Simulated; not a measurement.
# PdS2: a trial structure relaxed

Aim: relax a trial structure of PdS2 and see where it ends.

Computed with an electronic-structure code (DFT PBE, scalar-relativistic, plane waves, PAW, unless a step's input says otherwise).

**1. The system as given**

Symmetry: P4mm, No. 99, tetragonal system. Conventional cell: a = 3.989 Å, b = 3.989 Å, c = 4.610 Å, α = 90.00°, β = 90.00°, γ = 90.00°. Pd (site symmetry 4mm) has 2 S at 2.13 to 2.48 Å as nearest neighbours. Around S (site symmetry 4mm) lie 4 S at 2.85 Å. Around S (site symmetry 4mm) lie 2 Pd at 2.13 to 2.48 Å.

Coordinates:

```
Pd S
1.0
     3.98855    0.00000    0.00000
     0.00000    3.98855    0.00000
     0.00000    0.00000    4.60980
Pd S
1 2
Direct
  0.00000 0.00000 0.68486
  0.50000 0.50000 0.23078
  0.00000 0.00000 0.14642
```

A structure generator made this guess: random cell by space group and Wyckoff sites (P4mm, No. 99). The dimensions are guesses.

**2. Probe: one point on a coarse mesh**

File input.yaml:

```yaml
crystal:
  lattice:
    - [3.98854854, 0.0, 0.0]
    - [0.0, 3.98854854, 0.0]
    - [0.0, 0.0, 4.60980428]
  atoms:
    - { symbol: Pd, position: [0.0, 0.0, 0.68486264] }
    - { symbol: S, position: [0.5, 0.5, 0.23077556] }
    - { symbol: S, position: [0.0, 0.0, 0.14641568] }
basis:
  ecutwfc: 420
kpoints:
  mp_grid: { grid: [4, 4, 4] }
hamiltonian:
  xc: pbe
scf:
  occupations: { method: gaussian, width: 0.1 }
  lower_state_search: "off"
output:
  forces: true
  stress: true
  eigenvalues: true
```

Command:

```bash
$ dft run input.yaml --threads 1 --pin off --max-ram 2560MiB --backend cpu --events-out ev --progress --plain --runs-dir out
```

The program printed, cut to the lines that bear on the results:

```text
Warning: RAYON_NUM_THREADS=1 ignored (pool sized by the plan → 1); use --threads N
[...]
Pseudopotentials: kind: paw
Pseudopotential: Pd, paw, valence charge 18, recommended cutoff 420 eV (normal), Pd.paw
Pseudopotential: S, paw, valence charge 6, recommended cutoff 420 eV (normal), S.paw
Functional definition: PBE
[...]
Crystal: 3 atoms, lattice volume = 73.335 Å³
Basis set: ecut = 420 eV, 1447 PW (Γ), exchange–correlation on 54×54×64 points (8 copies of the dense FFT grid, shifted against one another)
Bands: 19, of which v1, the nominal top of the filled ones, is band 15 counted from 1 (14 counted from 0)
Symmetry: 8 space group operations
Space group: P4mm (ITA 99), of the structure as read, at distance tolerance 4.2e-5 Å
[...]
Free energy (F): -8774.820566 eV
[...]
E sigma→0 (E₀):  -8774.814953 eV
Entropy (-TS):   -0.011226 eV (-3.742 meV/atom)
Fermi energy:    5.753605 eV
[...]
--- Forces (eV/Å), atoms counted from 1 ---
  atom   1  Pd     0.00000000     0.00000000    -1.56552081
  atom   2  S      0.00000000     0.00000000    -0.03067872
  atom   3  S     -0.00000000     0.00000000     1.59618189
[...]
--- Stress (GPa, compression-positive) ---
       -8.901731       0.000000       0.000000
        0.000000      -8.901731       0.000000
       -0.000000       0.000000      -4.236925
  P = ⅓ Tr σ = -7.3468 GPa (-73.468 kbar)
--- Band table (eV; the first three rows and the last of 18) ---
  k-point 0: bands = ["-77.8547", "-44.1361", "-43.3688", "-43.3688", "-8.4527", "-4.9493", "2.0975", "2.1090", "2.1090", "3.6227", "3.6227", "3.8091", "4.1111", "4.5938", "4.9425", "7.1434", "7.1434", "7.6491", "11.1908"]
[...]
```

Wall time 2 s (1 thread of Arm Neoverse V2, shared host); peak memory 0.31 GiB.

Read-out: pressure -7.3 GPa, largest force 1.60 eV/Å, gap on this mesh none (metal). A guess like this is first relaxed loosely on the coarse mesh.

**3. Spin check on a coarse mesh**

input.yaml, as its differences from that of step 2:

```diff
@@ -6,3 +6,3 @@
   atoms:
-    - { symbol: Pd, position: [0.0, 0.0, 0.68486264] }
+    - { symbol: Pd, position: [0.0, 0.0, 0.68486264], spin: 1.0 }
     - { symbol: S, position: [0.5, 0.5, 0.23077556] }
@@ -22 +22,4 @@
   eigenvalues: true
+  populations: true
+magnetization:
+  spin_polarized: true
```

Command:

```bash
$ dft run input.yaml --threads 1 --pin off --max-ram 2560MiB --backend cpu --events-out ev --progress --plain --runs-dir out
```

The program printed, cut to the lines that bear on the results:

```text
[...]
SCF converged after 17 iterations
Magnetization: 0.0000 μB (15.0000 up, 15.0000 down)
Absolute magnetization: 0.0000 μB (∫|ρ↑−ρ↓|, with the PAW one-centre terms)
Spin contamination: 0.0000 ħ² per cell (⟨S²⟩ above its minimum at these occupations)
Per-site moments (μB) at R_I (Å): [(6.422543201360178e-7, 0.8776635364360921), (-2.072455953887099e-6, 1.1743933212548194), (1.1897837998807038e-6, 0.8776635364360921)]
[...]
--- Band table (eV; the first three rows and the last of 36) ---
  k-point 0 ↑: bands = ["-77.8546", "-44.1361", "-43.3688", "-43.3688", "-8.4527", "-4.9492", "2.0975", "2.1090", "2.1090", "3.6227", "3.6227", "3.8092", "4.1111", "4.5938", "4.9425", "7.1434", "7.1434", "7.6491", "11.1908", "14.7250"]
[...]
--- Löwdin populations: 3 sites ---
  site symbol       q [e]    m [muB]
     0     Pd     17.2157     0.0000
     1      S      6.2909    -0.0000
     2      S      6.2336     0.0000
  spilling = 0.008659 (of n_electrons = 30.000000)
```

It took 7.9 s on 1 thread of Arm Neoverse V2, shared host; peak memory 0.33 GiB.

By site:

```
atom  Löwdin electrons
 Pd1             17.22
  S2              6.29
  S3              6.23
```

The Löwdin counts miss 0.26 of the 30 electrons, which the atomic orbitals do not span, so they are no charges.

The same cell is solved with trial moments on Pd. The largest site moment that stays is 0.00 μB and the cell's total 0.00 μB. The workflow keeps spin only above 0.25 μB on a site, so the next run goes without spin.

**4. A loose first relaxation**

input.yaml, as its differences from that of step 3:

```diff
@@ -6,3 +6,3 @@
   atoms:
-    - { symbol: Pd, position: [0.0, 0.0, 0.68486264], spin: 1.0 }
+    - { symbol: Pd, position: [0.0, 0.0, 0.68486264] }
     - { symbol: S, position: [0.5, 0.5, 0.23077556] }
@@ -22,4 +22,6 @@
   eigenvalues: true
-  populations: true
-magnetization:
-  spin_polarized: true
+relax:
+  adjacent_minimum: "off"
+  f_tol: 0.04
+  max_steps: 70
+  cell: { stress_tol: 0.4 }
```

Command:

```bash
$ dft run input.yaml --threads 1 --pin off --max-ram 2560MiB --backend cpu --events-out ev --progress --plain --runs-dir out
```

The program printed:

```text
Warning: RAYON_NUM_THREADS=1 ignored (pool sized by the plan → 1); use --threads N
Engine: dft, aarch64-unknown-linux-gnu
Pseudopotentials: kind: paw
Pseudopotential: Pd, paw, valence charge 18, recommended cutoff 420 eV (normal), Pd.paw
Pseudopotential: S, paw, valence charge 6, recommended cutoff 420 eV (normal), S.paw
Functional definition: PBE
  parameter kappa = 0.804
  parameter beta = 0.06672455060314922
  exchange = pbe_x(kappa = kappa, mu = beta*pi^2/3)
  correlation = pbe_c(beta = beta)
Crystal: 3 atoms, lattice volume = 73.335 Å³
Basis set: ecut = 420 eV, 1447 PW (Γ), exchange–correlation on 54×54×64 points (8 copies of the dense FFT grid, shifted against one another)
Bands: 19, of which v1, the nominal top of the filled ones, is band 15 counted from 1 (14 counted from 0)
Symmetry: 8 space group operations
Space group: P4mm (ITA 99), of the structure as read, at distance tolerance 4.2e-5 Å
k-points: 18 of 64 (time reversal used)
Non-local potential: Pd, projectors of the file, l = 0: 2, l = 1: 2, l = 2: 2, l = 3: 1
Non-local potential: S, projectors of the file, l = 0: 2, l = 1: 2, l = 2: 2
PAW form: soft (Blöchl's): semilocal exchange-correlation on the pseudo side does not see the compensation charge
PAW one-centre angular grid: Pd, 590 points (default); XC on 64 Gauss nodes
PAW one-centre angular grid: S, 110 points (default); XC on 64 Gauss nodes
Initial density: superposition of atomic densities (neutral atoms: chi_scale 0, normalization atom), corrected by the library's trained network
Initial wavefunctions: pseudopotential atomic-orbital guess
Functional: x = pbe(κ = 0.804, μ = 0.2195149727645171), c = pbe(β = 0.06672455060314922)
SCF iter   1: F=—  HF=-8774.822971 eV  |F-HF|=—  |Δ(HF+E_count)|=         —  Δρ=5.20e-3  dr2=2.53e-2  ethr=1.77e-3  ⟨swp⟩=5.5  Hψ=1691  notcnv=0
preconditioner: auto → LDOS  [metal: Δε(μ)=0.089 eV  Ē_g=7.143 eV  σ=0.100 eV  W_gap=0.41  n_scr=18 (ndim 8)  ℏωp=20.3 eV  f_vac=0.019  D(μ)=2.07/eV (n_scr^D=18)  β→1.0]
SCF iter   2: F=—  HF=-8774.820663 eV  |F-HF|=—  |Δ(HF+E_count)|=   2.31e-3  Δρ=1.40e-3  dr2=2.06e-3  ethr=8.42e-5  ⟨swp⟩=1.0  Hψ=486  notcnv=0
SCF iter   3: F=—  HF=-8774.820805 eV  |F-HF|=—  |Δ(HF+E_count)|=   1.42e-4  Δρ=7.71e-4  dr2=5.65e-4  ethr=6.88e-6  ⟨swp⟩=2.0  Hψ=499  notcnv=0
SCF iter   4: F=—  HF=-8774.820648 eV  |F-HF|=—  |Δ(HF+E_count)|=   1.58e-4  Δρ=1.71e-4  dr2=3.16e-5  ethr=1.88e-6  ⟨swp⟩=2.0  Hψ=518  notcnv=0
SCF iter   5: F=—  HF=-8774.820565 eV  |F-HF|=—  |Δ(HF+E_count)|=   8.26e-5  Δρ=4.25e-5  dr2=8.41e-7  ethr=1.05e-7  ⟨swp⟩=2.0  Hψ=509  notcnv=0
SCF iter   6: F=—  HF=-8774.820566 eV  |F-HF|=—  |Δ(HF+E_count)|=   5.83e-7  Δρ=1.37e-5  dr2=1.78e-7  ethr=3.33e-10  ⟨swp⟩=6.2  Hψ=1705  notcnv=0
SCF iter   7: F=-8774.820566 eV  HF=-8774.820566 eV  |F-HF|=3.64e-9  |Δ(HF+E_count)|=   5.33e-8  Δρ=2.85e-6  dr2=9.43e-9  ethr=3.33e-10  ⟨swp⟩=4.2  Hψ=1152  notcnv=0
SCF 1 converged in 7 iterations: F = -8774.820566 eV  dr2 = 9.43e-9
relax step   1: F+E_penalty+E_count = -8774.82056585 eV  Δ(F+E_penalty+E_count) = +0.000e0 eV  max|allowed force component| = 1.596e0 eV/Å  Δτ_max = 0.0000 Å  P = -7.347 GPa  Ω = 73.335 Å³  (7 SCF iters, dr2 threshold 1.00e-7 eV, accepted)
Crystal: 3 atoms, lattice volume = 64.985 Å³
Basis set: ecut = 420 eV, 1263 PW (Γ), exchange–correlation on 54×54×64 points (8 copies of the dense FFT grid, shifted against one another)
Initial density: handed on by an earlier stage of this run
Initial wavefunctions: those handed on with the density
iter 1 solved again at ethr=5.78e-5 eV; its pass at ethr=3.10e-3 eV (dr2=1.73e-2 eV) is discarded
SCF iter   1: F=—  HF=-8775.293283 eV  |F-HF|=—  |Δ(HF+E_count)|=         —  Δρ=7.89e-3  dr2=1.81e-2  ethr=5.78e-5  ⟨swp⟩=1.9  Hψ=2117  notcnv=0
preconditioner: auto → LDOS  [metal: Δε(μ)=0.079 eV  Ē_g=7.558 eV  σ=0.100 eV  W_gap=0.42  n_scr=18 (ndim 8)  ℏωp=21.6 eV  f_vac=0.013  D(μ)=2.58/eV (n_scr^D=18)  β→1.0]
SCF iter   2: F=—  HF=-8775.292099 eV  |F-HF|=—  |Δ(HF+E_count)|=   1.18e-3  Δρ=3.94e-3  dr2=7.76e-3  ethr=5.78e-5  ⟨swp⟩=2.0  Hψ=625  notcnv=0
preconditioner: auto → Kerker (q_TF=auto, 2.399 Å⁻¹)  [metal: Δε(μ)=0.066 eV  Ē_g=7.562 eV  σ=0.100 eV  W_gap=0.36  n_scr=18 (ndim 8)  ℏωp=21.6 eV  f_vac=0.010  D(μ)=2.63/eV (n_scr^D=18)  β→0.5]
SCF iter   3: F=—  HF=-8775.290028 eV  |F-HF|=—  |Δ(HF+E_count)|=   2.07e-3  Δρ=1.44e-3  dr2=1.23e-3  ethr=2.59e-5  ⟨swp⟩=2.1  Hψ=527  notcnv=0
SCF iter   4: F=—  HF=-8775.289949 eV  |F-HF|=—  |Δ(HF+E_count)|=   7.90e-5  Δρ=6.16e-4  dr2=2.14e-4  ethr=4.11e-6  ⟨swp⟩=2.3  Hψ=569  notcnv=0
SCF iter   5: F=—  HF=-8775.289973 eV  |F-HF|=—  |Δ(HF+E_count)|=   2.34e-5  Δρ=1.66e-4  dr2=3.73e-5  ethr=7.14e-7  ⟨swp⟩=2.4  Hψ=536  notcnv=0
SCF iter   6: F=—  HF=-8775.289978 eV  |F-HF|=—  |Δ(HF+E_count)|=   5.63e-6  Δρ=5.29e-5  dr2=3.27e-6  ethr=1.24e-7  ⟨swp⟩=2.3  Hψ=490  notcnv=0
SCF iter   7: F=-8775.289979 eV  HF=-8775.289979 eV  |F-HF|=1.13e-7  |Δ(HF+E_count)|=   8.26e-7  Δρ=1.76e-5  dr2=2.38e-7  ethr=1.00e-9  ⟨swp⟩=3.2  Hψ=1404  notcnv=0
SCF 2 converged in 7 iterations: F = -8775.289979 eV  dr2 = 2.38e-7
relax step   2: F+E_penalty+E_count = -8775.28997920 eV  Δ(F+E_penalty+E_count) = -4.694e-1 eV  max|allowed force component| = 1.096e0 eV/Å  Δτ_max = 0.0447 Å  P = -4.677 GPa  Ω = 64.985 Å³  energy of the carried Pulay correction = +1.210e-3 eV  (7 SCF iters, dr2 threshold 3.00e-7 eV, accepted)
Crystal: 3 atoms, lattice volume = 58.078 Å³
Basis set: ecut = 420 eV, 1143 PW (Γ), exchange–correlation on 54×54×64 points (8 copies of the dense FFT grid, shifted against one another)
iter 1 solved again at ethr=1.26e-4 eV; its pass at ethr=3.10e-3 eV (dr2=3.78e-2 eV) is discarded
SCF iter   1: F=—  HF=-8775.565345 eV  |F-HF|=—  |Δ(HF+E_count)|=         —  Δρ=1.46e-2  dr2=3.80e-2  ethr=1.26e-4  ⟨swp⟩=1.0  Hψ=2102  notcnv=0
preconditioner: auto → Kerker (q_TF=auto, 2.444 Å⁻¹)  [metal: Δε(μ)=0.017 eV  Ē_g=7.988 eV  σ=0.100 eV  W_gap=0.09  n_scr=14 (ndim 8)  ℏωp=22.9 eV  f_vac=0.008  D(μ)=2.08/eV (n_scr^D=18)]
SCF iter   2: F=—  HF=-8775.557681 eV  |F-HF|=—  |Δ(HF+E_count)|=   7.66e-3  Δρ=6.55e-3  dr2=9.82e-3  ethr=1.26e-4  ⟨swp⟩=2.0  Hψ=592  notcnv=0
SCF iter   3: F=—  HF=-8775.557060 eV  |F-HF|=—  |Δ(HF+E_count)|=   6.21e-4  Δρ=1.26e-3  dr2=1.26e-3  ethr=3.27e-5  ⟨swp⟩=2.9  Hψ=640  notcnv=0
SCF iter   4: F=—  HF=-8775.557089 eV  |F-HF|=—  |Δ(HF+E_count)|=   2.90e-5  Δρ=3.73e-4  dr2=1.29e-4  ethr=4.19e-6  ⟨swp⟩=2.4  Hψ=545  notcnv=0
SCF iter   5: F=—  HF=-8775.557202 eV  |F-HF|=—  |Δ(HF+E_count)|=   1.14e-4  Δρ=1.45e-4  dr2=1.27e-5  ethr=4.30e-7  ⟨swp⟩=2.3  Hψ=493  notcnv=0
SCF iter   6: F=—  HF=-8775.557203 eV  |F-HF|=—  |Δ(HF+E_count)|=   1.02e-6  Δρ=5.62e-5  dr2=1.68e-6  ethr=4.25e-8  ⟨swp⟩=2.6  Hψ=547  notcnv=0
SCF iter   7: F=-8775.557204 eV  HF=-8775.557204 eV  |F-HF|=1.74e-8  |Δ(HF+E_count)|=   3.44e-7  Δρ=1.42e-5  dr2=1.78e-7  ethr=1.00e-9  ⟨swp⟩=5.3  Hψ=1522  notcnv=0
SCF 3 converged in 7 iterations: F = -8775.557204 eV  dr2 = 1.78e-7
relax step   3: F+E_penalty+E_count = -8775.55720379 eV  Δ(F+E_penalty+E_count) = -2.672e-1 eV  max|allowed force component| = 5.323e-1 eV/Å  Δτ_max = 0.0919 Å  P = -0.655 GPa  Ω = 58.078 Å³  energy of the carried Pulay correction = +2.327e-3 eV  (7 SCF iters, dr2 threshold 3.00e-7 eV, accepted)
[... 12 lines left out ...]
relax step   4: F+E_penalty+E_count = -8775.74522338 eV  Δ(F+E_penalty+E_count) = -1.880e-1 eV  max|allowed force component| = 7.771e-1 eV/Å  Δτ_max = 0.1955 Å  P = +0.275 GPa  Ω = 55.114 Å³  energy of the carried Pulay correction = +2.843e-3 eV  (7 SCF iters, dr2 threshold 3.00e-7 eV, accepted)
[... 12 lines left out ...]
relax step   5: F+E_penalty+E_count = -8775.85730780 eV  Δ(F+E_penalty+E_count) = -1.121e-1 eV  max|allowed force component| = 2.433e-1 eV/Å  Δτ_max = 0.1917 Å  P = +1.466 GPa  Ω = 53.251 Å³  energy of the carried Pulay correction = +3.180e-3 eV  (7 SCF iters, dr2 threshold 3.00e-7 eV, accepted)
[... 12 lines left out ...]
relax step   6: F+E_penalty+E_count = -8775.86651847 eV  Δ(F+E_penalty+E_count) = -9.211e-3 eV  max|allowed force component| = 9.244e-2 eV/Å  Δτ_max = 0.0297 Å  P = -0.880 GPa  Ω = 54.046 Å³  energy of the carried Pulay correction = +3.035e-3 eV  (7 SCF iters, dr2 threshold 3.00e-7 eV, accepted)
[... 10 lines left out ...]
relax step   7: F+E_penalty+E_count = -8775.86918804 eV  Δ(F+E_penalty+E_count) = -2.670e-3 eV  max|allowed force component| = 1.223e-1 eV/Å  Δτ_max = 0.0247 Å  P = +0.023 GPa  Ω = 53.610 Å³  energy of the carried Pulay correction = +3.115e-3 eV  (6 SCF iters, dr2 threshold 3.00e-7 eV, accepted)
[... 9 lines left out ...]
relax step   8: F+E_penalty+E_count = -8775.87005047 eV  Δ(F+E_penalty+E_count) = -8.624e-4 eV  max|allowed force component| = 5.074e-3 eV/Å  Δτ_max = 0.0086 Å  P = -0.042 GPa  Ω = 53.631 Å³  energy of the carried Pulay correction = +3.111e-3 eV  (5 SCF iters, dr2 threshold 3.00e-7 eV, accepted)
Basis set: ecut = 420 eV, 1059 PW (Γ), exchange–correlation on 48×48×64 points (8 copies of the dense FFT grid, shifted against one another)
Initial wavefunctions: pseudopotential atomic-orbital guess (no wavefunctions were taken with the density)
iter 1 solved again at ethr=1.18e-7 eV; its pass at ethr=3.10e-3 eV (dr2=3.55e-5 eV) is discarded
SCF iter   1: F=—  HF=-8775.867319 eV  |F-HF|=—  |Δ(HF+E_count)|=         —  Δρ=4.22e-4  dr2=1.42e-5  ethr=1.18e-7  ⟨swp⟩=3.1  Hψ=2694  notcnv=0
preconditioner: auto → LDOS  [insulator: Δε(μ)=0.284 eV  Ē_g=8.406 eV  σ=0.100 eV  W_gap=0.60  n_scr=14 (ndim 8)  ℏωp=23.8 eV  f_vac=0.016  D(μ)=1.85/eV (n_scr^D=14)  ε∞_Penn≈9.0  β→1.0]
SCF iter   2: F=—  HF=-8775.867519 eV  |F-HF|=—  |Δ(HF+E_count)|=   2.00e-4  Δρ=1.83e-4  dr2=1.55e-5  ethr=4.72e-8  ⟨swp⟩=2.0  Hψ=614  notcnv=0
SCF iter   3: F=—  HF=-8775.867515 eV  |F-HF|=—  |Δ(HF+E_count)|=   3.31e-6  Δρ=5.14e-5  dr2=8.84e-7  ethr=4.72e-8  ⟨swp⟩=2.0  Hψ=594  notcnv=0
SCF iter   4: F=—  HF=-8775.867513 eV  |F-HF|=—  |Δ(HF+E_count)|=   2.82e-6  Δρ=1.08e-5  dr2=1.00e-7  ethr=2.95e-9  ⟨swp⟩=2.0  Hψ=595  notcnv=0
SCF iter   5: F=—  HF=-8775.867513 eV  |F-HF|=—  |Δ(HF+E_count)|=   7.99e-9  Δρ=5.48e-6  dr2=1.84e-8  ethr=3.33e-10  ⟨swp⟩=1.8  Hψ=493  notcnv=0
SCF iter   6: F=-8775.867513 eV  HF=-8775.867513 eV  |F-HF|=8.69e-10  |Δ(HF+E_count)|=   2.34e-9  Δρ=1.39e-6  dr2=1.14e-9  ethr=6.40e-12  ⟨swp⟩=3.0  Hψ=1390  notcnv=0
SCF 9 converged in 6 iterations: F = -8775.867513 eV  dr2 = 1.14e-9
relax step   9: F+E_penalty+E_count = -8775.86751259 eV  Δ(F+E_penalty+E_count) = +2.538e-3 eV  max|allowed force component| = 4.537e-3 eV/Å  Δτ_max = 0.0000 Å  P = -0.046 GPa  Ω = 53.631 Å³  stress off target by 4.96e-2 GPa  SCF on the basis re-selected at this cell (its energy is not comparable with the rows above)  (6 SCF iters)
basis re-selected at this cell: Δ(F+E_penalty+E_count) = +2.538e-3 eV, ΔP = -0.005 GPa vs the last step (what re-selecting the basis moved, of the pressure what is left beyond the Pulay correction that the steps carried, after the strain that the cell walked since its last selection, with what the two solves' SCF thresholds leave and, on support functions, any second-order correction that the steps lacked; it is no measure of the basis error at this ecutwfc). The dense FFT grid was sized anew with the basis: this SCF ran on 24×24×32 points, the steps before it on 27×27×32, so part of this shift can come from that change (see relax.cell in the input reference). This SCF's stress stands 4.96e-2 GPa from its target on what of the cell is left free (relax.cell.stress_tol is 4.00e-1 GPa) and its largest allowed force component is 4.54e-3 eV/Å (relax.f_tol is 4.00e-2 eV/Å): within both
SCF converged after 6 iterations
Free energy (F): -8775.867513 eV
Harris-Foulkes:  -8775.867513 eV  (|F-HF|=8.69e-10)
Internal energy: -8775.858248 eV  (E = F + TS)
E sigma→0 (E₀):  -8775.862880 eV
Entropy (-TS):   -0.009265 eV (-3.088 meV/atom)
Fermi energy:    10.606792 eV
--- Per-component energies (eV) ---
  E_band       = -266.468031
  E_kinetic    = 723.832048
  E_local      = -3010.824416  (includes V_loc(G=0)·N_el)
  E_nonlocal   = 277.421847
  E_hartree    = 1233.653265
  E_xc         = -360.503726
  E_vxc        = -383.446838  (∫ρ·V_xc dr)
  E_paw        = -4951.670041  (= ΣΔE_a)
  E_vpaw       = -340.758850  (= ΣTr[D̂ρ^β])
  E_aug_tail   = 0.000209  (compensation charges beyond the density's cutoff)
  E_ewald      = -2687.767433
  E_smearing   = -0.009265  (= −TS)
  E_closure    = 0.000000  (closes the sum)
  Σ components = -8775.867513   (vs F -8775.867513, Δ=0.00e0)
--- Forces (eV/Å), atoms counted from 1 ---
  atom   1  Pd     0.00000000     0.00000000    -0.00453624
  atom   2  S     -0.00000000    -0.00000000     0.00065977
  atom   3  S      0.00000000     0.00000000     0.00387749
  max |Σ_I F_I| component: 1.02e-6 eV/Å
--- Stress (GPa, compression-positive) ---
       -0.049629       0.000000       0.000000
        0.000000      -0.049629       0.000000
        0.000000       0.000000      -0.039742
  P = ⅓ Tr σ = -0.0463 GPa (-0.463 kbar)
--- Band table (eV; the first three rows and the last of 18) ---
  k-point 0: bands = ["-73.7294", "-39.7969", "-39.3345", "-39.3345", "-5.7820", "-0.7046", "6.0399", "6.0399", "6.2467", "7.0017", "7.4605", "7.9920", "7.9920", "8.3098", "8.7074", "12.3115", "12.3115", "13.8163", "15.1280"]
  k-point 1: bands = ["-73.7294", "-39.7974", "-39.3345", "-39.3345", "-5.6505", "-0.7633", "4.9406", "5.7208", "5.7208", "6.7065", "7.4903", "8.6512", "8.6512", "8.7130", "9.9448", "12.0120", "12.0120", "14.8936", "14.9486"]
  k-point 2: bands = ["-73.7294", "-39.7979", "-39.3345", "-39.3345", "-5.5084", "-0.8454", "4.2816", "5.4922", "5.4922", "6.3086", "7.5207", "8.7187", "9.3510", "9.3510", "11.1265", "11.5739", "11.5739", "14.7770", "16.7725"]
  k-point 17: bands = ["-73.7279", "-39.7948", "-39.3509", "-39.3509", "-2.4337", "-2.2176", "2.9626", "2.9626", "4.0470", "6.2753", "8.8215", "8.8215", "9.2003", "9.6111", "9.6111", "10.3037", "10.9684", "17.9058", "17.9058"]
--- Relaxed structure (8 steps of the walk, 8 accepted, 1 SCFs on fresh bases) ---
  F+E_penalty+E_count = -8775.86751259 eV   max|allowed force component| = 4.537e-3 eV/Å   (the final SCF, on the basis selected at the relaxed cell)
  cell:  # Å, volume = 53.6314 Å³
    - [3.3950728684701876, 7.340820565965143e-34, 1.7617969358316343e-32]
    - [0.0, 3.3950728684701876, 0.0]
    - [2.036214170101977e-32, 0.0, 4.652871065870583]
  atoms:
    - { symbol: Pd, position: [2.830795259412882e-33, 1.3177747429038154e-82, 0.6252558129936562] }
    - { symbol: S, position: [0.5, 0.5, 0.32444590980501525] }
    - { symbol: S, position: [-2.2211783698591475e-33, -4.941655285889308e-83, 0.11235215720132846] }
```

Wall time 19 s (1 thread of Arm Neoverse V2, shared host); peak memory 0.33 GiB.

The steps of the relaxation:

```
step  E - E(step 1) (eV/cell)  largest force component (eV/Å)  pressure (GPa)  volume (Å³)
   1                   0.0000                          1.5962           -7.35        73.34
   2                  -0.4694                          1.0961           -4.68        64.98
   3                  -0.7366                          0.5323           -0.66        58.08
   4                  -0.9247                          0.7771            0.27        55.11
   5                  -1.0367                          0.2433            1.47        53.25
   6                  -1.0460                          0.0924           -0.88        54.05
   7                  -1.0486                          0.1223            0.02        53.61
   8                  -1.0495                          0.0051           -0.04        53.63
   9                  -1.0469                          0.0045           -0.05        53.63
```

Step 1 is the start. Step 9 repeats the geometry before it on a plane-wave basis chosen anew for that cell, so its energy need not be comparable with the rows above.

|  | before | after | change |
| --- | --- | --- | --- |
| a (Å) | 3.989 | 3.395 | -14.9 % |
| b (Å) | 3.989 | 3.395 | -14.9 % |
| c (Å) | 4.610 | 4.653 | +0.9 % |
| volume (Å³/atom) | 24.45 | 17.88 | -26.9 % |
| shortest distance (Å) | 2.128 | 2.266 | +6.5 % |
| space group (0.01 Å) | P4mm | P4mm | same |

The run keeps the 8 symmetry operations of the start, so it could not have lowered the symmetry.

(Part 1 of 3 ends here.)
